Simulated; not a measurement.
# NbAs: from a guess to a relaxed structure, part 3 of 4

Where does this trial cell of NbAs go when cell and atoms are let free?

DFT PBE, scalar-relativistic, plane waves, PAW.

## 4. Coarse relaxation, continued

The end of the coarse run is the new start.

Input file input.yaml:

```yaml
crystal:
  lattice:
    - [3.5699221008, 0.0, 0.0]
    - [0.0, 3.5699221008, 0.0]
    - [0.0, 0.0, 23.8]
  atoms:
    - { symbol: Nb, position: [0.0, 0.0, 0.2941176471] }
    - { symbol: As, position: [0.5, 0.5, 0.2941176471] }
  periodic: [true, true, false]
basis:
  ecutwfc: 420
kpoints:
  mp_grid: { grid: [6, 6, 1] }
hamiltonian:
  xc: pbe
scf:
  occupations: { method: gaussian, width: 0.1 }
  lower_state_search: "off"
output:
  forces: true
  stress: true
  eigenvalues: true
relax:
  adjacent_minimum: "off"
  f_tol: 0.04
  max_steps: 70
  cell: { stress_2d_tol: 0.16 }
```

Command:

```bash
> dft run input.yaml --threads 1 --pin off --max-ram 2048MiB --backend cpu --events-out ev --progress --plain --runs-dir out
```

Standard output, cut to the lines that bear on the results:

```text
Warning: RAYON_NUM_THREADS=1 ignored (pool sized by the plan → 1); use --threads N
[...]
Pseudopotentials: kind: paw
Pseudopotential: Nb, paw, valence charge 13, recommended cutoff 420 eV (normal), Nb.paw
Pseudopotential: As, paw, valence charge 15, recommended cutoff 420 eV (normal), As.paw
Functional definition: PBE
[...]
Crystal: 2 atoms, lattice volume = 303.315 Å³
[...]
--- Relaxed structure (2 steps of the walk, 2 accepted, 1 SCFs on fresh bases) ---
  F+E_penalty+E_count = -9406.93630613 eV   max|allowed force component| = 1.972e-30 eV/Å   (the final SCF, on the basis selected at the relaxed cell)
  cell:  # Å, volume = 305.4875 Å³
    - [3.58268178362375, 5.116477682372253e-35, 0.0]
    - [5.116477682372253e-35, 3.58268178362375, 0.0]
    - [0.0, 0.0, 23.8]
  atoms:
    - { symbol: Nb, position: [-2.697439733986976e-35, -1.0789758935947904e-34, 0.29411764710000005] }
    - { symbol: As, position: [0.5, 0.5, 0.29411764710000005] }
```

It took 10 s on 1 thread of Arm Neoverse V2, shared host; peak memory 0.45 GiB.

Step by step:

```
step  energy from step 1 (eV/cell)  largest force component (eV/Å)  area (Å²)
   1                        0.0000                          0.0000     12.744
   2                       -0.0013                          0.0000     12.836
   3                       -0.0013                          0.0000     12.836
```

Step 1 is the start. The plane-wave basis is chosen anew at step 3, where the geometry repeats and the energy can jump.

```
                                                 before            after
                                 a (Å)            3.570            3.583
                                 b (Å)            3.570            3.583
                                 γ (°)             90.0             90.0
                        area (Å²/atom)             6.37             6.42
thickness between outermost nuclei (Å)             0.00             0.00
                 shortest distance (Å)            2.524            2.533
                           layer group  p4/mmm (No. 61)  p4/mmm (No. 61)
```

## 5. Spin check on a coarse mesh

Input file input.yaml:

```yaml
crystal:
  lattice:
    - [3.5826817836, 0.0, 0.0]
    - [0.0, 3.5826817836, 0.0]
    - [0.0, 0.0, 23.8]
  atoms:
    - { symbol: Nb, position: [0.0, 0.0, 0.2941176471], spin: 1.0 }
    - { symbol: As, position: [0.5, 0.5, 0.2941176471] }
  periodic: [true, true, false]
basis:
  ecutwfc: 420
kpoints:
  mp_grid: { grid: [6, 6, 1] }
hamiltonian:
  xc: pbe
scf:
  occupations: { method: gaussian, width: 0.1 }
  lower_state_search: "off"
output:
  forces: true
  stress: true
  eigenvalues: true
  populations: true
magnetization:
  spin_polarized: true
```

Command:

```bash
> dft run input.yaml --threads 1 --pin off --max-ram 2048MiB --backend cpu --events-out ev --progress --plain --runs-dir out
```

Standard output, cut to the lines that bear on the results:

```text
[...]
SCF converged after 17 iterations
Magnetization: 1.7054 μB (14.8527 up, 13.1473 down)
Absolute magnetization: 1.8809 μB (∫|ρ↑−ρ↓|, with the PAW one-centre terms)
Spin contamination: 0.0282 ħ² per cell (⟨S²⟩ above its minimum at these occupations)
Per-site moments (μB) at R_I (Å): [(1.0151245917515412, 1.0450021659070434), (-0.06578687514111785, 1.0450021659070434)]
Free energy (F): -9407.160003 eV
[...]
  P = ½ c Tr σ = 1.3389 N/m
--- Band table (eV; the first three rows and the last of 20) ---
  k-point 0 ↑: bands = ["-60.1840", "-39.9582", "-39.9471", "-39.9363", "-39.9363", "-39.9104", "-36.3581", "-36.3005", "-36.3005", "-16.4928", "-7.0668", "-7.0347", "-5.4831", "-4.8066", "-4.5515", "-4.5515", "-4.2996", "-4.2996", "-0.7321"]
[...]
--- Löwdin populations: 2 sites ---
  site symbol       q [e]    m [muB]
     0     Nb     12.7053     1.8342
     1     As     15.2187    -0.1475
  spilling = 0.002717 (of n_electrons = 28.000000)
```

Run time: 12 s. Hardware: 1 thread of Arm Neoverse V2, shared host; peak memory 0.51 GiB.

Per atom:

```csv
atom,moment in the atom's sphere (μB),Löwdin electrons
Nb1,1.02,12.71
As2,-0.07,15.22
```

The same cell is solved with trial moments on Nb. The largest site moment that stays is 1.02 μB and the cell's total 1.71 μB. The workflow keeps spin only above 0.25 μB on a site, so spin is kept from here on.

## 6. Full relaxation

The end of the coarse run is the new start.

Input file input.yaml:

```yaml
crystal:
  lattice:
    - [3.5826817836, 0.0, 0.0]
    - [0.0, 3.5826817836, 0.0]
    - [0.0, 0.0, 23.8]
  atoms:
    - { symbol: Nb, position: [0.0, 0.0, 0.2941176471], spin: 1.12 }
    - { symbol: As, position: [0.5, 0.5, 0.2941176471] }
  periodic: [true, true, false]
basis:
  ecutwfc: 420
kpoints:
  mp_grid: { grid: [16, 16, 1] }
hamiltonian:
  xc: pbe
scf:
  occupations: { method: gaussian, width: 0.1 }
output:
  forces: true
  stress: true
  eigenvalues: true
  populations: true
  write_density: true
  write_potential: true
  elf: true
  volumetric_format: npy
magnetization:
  spin_polarized: true
relax:
  adjacent_minimum: "off"
  f_tol: 0.01
  max_steps: 80
  cell: { stress_2d_tol: 0.02 }
```

Command:

```bash
> dft run input.yaml --threads 1 --pin off --max-ram 2048MiB --backend cpu --events-out ev --progress --plain --runs-dir out
```

Standard output, cut to the lines that bear on the results:

```text
Warning: RAYON_NUM_THREADS=1 ignored (pool sized by the plan → 1); use --threads N
[...]
Pseudopotentials: kind: paw
Pseudopotential: Nb, paw, valence charge 13, recommended cutoff 420 eV (normal), Nb.paw
Pseudopotential: As, paw, valence charge 15, recommended cutoff 420 eV (normal), As.paw
Functional definition: PBE
[...]
Crystal: 2 atoms, lattice volume = 305.487 Å³
Basis set: ecut = 420 eV, 5915 PW (Γ), exchange–correlation on 48×48×320 points (8 copies of the dense FFT grid, shifted against one another)
[...]
WARN: The output density's exchange-correlation potential varies sharply where the density is thin. Do not read a vacuum level from v_tot or v_xc, or from such a field of the output density. On a cell that repeats whose density bears no net charge and no dipole along the vacuum's axis use [...]
--- Relaxed structure (3 steps of the walk, 3 accepted, 1 SCFs on fresh bases) ---
  F+E_penalty+E_count = -9407.15149646 eV   max|allowed force component| = 2.958e-31 eV/Å   (the final SCF, on the basis selected at the relaxed cell)
  cell:  # Å, volume = 310.4559 Å³
    - [3.6116983018750513, -2.113058573095937e-34, 0.0]
    - [-2.113058573095937e-34, 3.6116983018750513, 0.0]
    - [0.0, 0.0, 23.8]
  atoms:
    - { symbol: Nb, position: [1.6798955195408084e-36, 0.0, 0.2941176471] }
    - { symbol: As, position: [0.5, 0.5, 0.2941176471] }
--- Löwdin populations: 2 sites ---
  site symbol       q [e]    m [muB]
     0     Nb     12.6971     1.7921
     1     As     15.2281    -0.1162
  spilling = 0.002672 (of n_electrons = 28.000000)
```

Run time: 2.4 min. Hardware: 1 thread of Arm Neoverse V2, shared host; peak memory 0.8 GiB.

Relaxation path:

```
step  energy from step 1 (eV/cell)  largest force component (eV/Å)  area (Å²)
   1                        0.0000                          0.0000     12.836
   2                       -0.0069                          0.0000     13.038
   3                       -0.0069                          0.0000     13.044
   4                       -0.0070                          0.0000     13.044
```

Step 1 is the start. The plane-wave basis is chosen anew at step 4, where the geometry repeats and the energy can jump.

|  | before | after |
| --- | --- | --- |
| a (Å) | 3.583 | 3.612 |
| b (Å) | 3.583 | 3.612 |
| γ (°) | 90.0 | 90.0 |
| area (Å²/atom) | 6.42 | 6.52 |
| thickness between outermost nuclei (Å) | 0.00 | 0.00 |
| shortest distance (Å) | 2.533 | 2.554 |
| layer group | p4/mmm (No. 61) | p4/mmm (No. 61) |

By site:

```
atom  moment in the atom's sphere (μB)  Löwdin electrons
 Nb1                              1.01             12.70
 As2                             -0.05             15.23
```

Density in a lattice plane of the grid's cell (edges 3.61 and 3.61 Å, at 0.294 of the third edge), which holds Nb and As.

Ten even steps from ' ' (0.18 e/Å³) to '@' (29.63 e/Å³):
```
..........                              ........
........                                  ......
......                                      ....
                                                
                                                
                                                
                    ..........                  
                  ..::--==--::..                
                  ::==##%%##==::                
                ..::++%%@@%%++::..              
                  ::==##%%##==::                
                  ..::--==--::..                
                    ..........                  
                                                
                                                
                                                
......                                      ....
........                                  ......
..........                              ........
..........                              ........
```
Columns run along the first of these edges and rows up along the second, over one cell in 24 and 20 even steps from the bottom left corner. Atoms in the plane (fractional): Nb at (0.00, 0.00), As at (0.50, 0.50).

ELF in the same plane.

Ten even steps from ' ' (0.05) to '@' (0.77):
```
::==##@@@@%%==::....::--==--::....::==%%@@@@##==
##%%@@@@@@##--::::--==++**++==--::::--##@@@@@@%%
@@@@@@@@##++--::--++**######**++--::--++##@@@@@@
%%%%##**++----==++##%%%%%%%%%%##++==----++**##%%
======------==**##%%%%%%%%%%%%%%##**==------====
....::::--++**##%%%%%%######%%%%%%##**++--::::..
....::--++##%%%%%%##**++++++**##%%%%%%##++--::..
..::--++**%%%%%%##**==--::--==**##%%%%%%**++--::
----==**##%%%%%%**==::::::::::==**%%%%%%##**==--
--==++**%%%%%%##**--..::::::..--**##%%%%%%**++==
----==**##%%%%%%**==::::::::::==**%%%%%%##**==--
..::--++**%%%%%%##**==--::--==**##%%%%%%**++--::
....::--++##%%%%%%##**++++++**##%%%%%%##++--::..
....::::--++**##%%%%%%######%%%%%%##**++--::::..
======------==**##%%%%%%%%%%%%%%##**==------====
%%%%##**++----==++##%%%%%%%%%%##++==----++**##%%
@@@@@@@@##++--::--++**######**++--::--++##@@@@@@
##%%@@@@@@##--::::--==++**++==--::::--##@@@@@@%%
::==##@@@@%%==::....::--==--::....::==%%@@@@##==
  ::**%%@@%%==::....::------::....::==%%@@%%**::
```
Columns run along the first of these edges and rows up along the second, over one cell in 24 and 20 even steps from the bottom left corner. Atoms in the plane (fractional): Nb at (0.00, 0.00), As at (0.50, 0.50).

Both are smooth fields of the valence electrons: close to the nuclei they are not physical.

Spin density (up less down) in a lattice plane of the grid's cell (edges 3.61 and 3.61 Å, at 0.294 of the third edge), which holds Nb and As.

Ten even steps from ' ' (-0.01 e/Å³) to '@' (0.29 e/Å³):
```
@@@@%%%%##++--....              ....--++##%%%%@@
%%%%%%##**==::..                  ..::==**##%%%%
%%##**++==--....                  ....--==++**##
**++==--::::..                      ..::::--==++
----::::....                          ....::::--
..........                              ........
                                                
                                                
                                                
                                                
                                                
                                                
                                                
..........                              ........
----::::....                          ....::::--
**++==--::::..                      ..::::--==++
%%##**++==--....                  ....--==++**##
%%%%%%##**==::..                  ..::==**##%%%%
@@@@%%%%##++--....              ....--++##%%%%@@
@@@@@@%%##++--::..              ..::--++##%%@@@@
```
Columns run along the first of these edges and rows up along the second, over one cell in 24 and 20 even steps from the bottom left corner. Atoms in the plane (fractional): Nb at (0.00, 0.00), As at (0.50, 0.50).

Outside the cores ELF peaks at 0.69 beside As, off the lines to its neighbours, 1.2 Å from As; 0.67 in the shell around As, 0.9 Å from As.

(Part 3 of 4 ends here.)
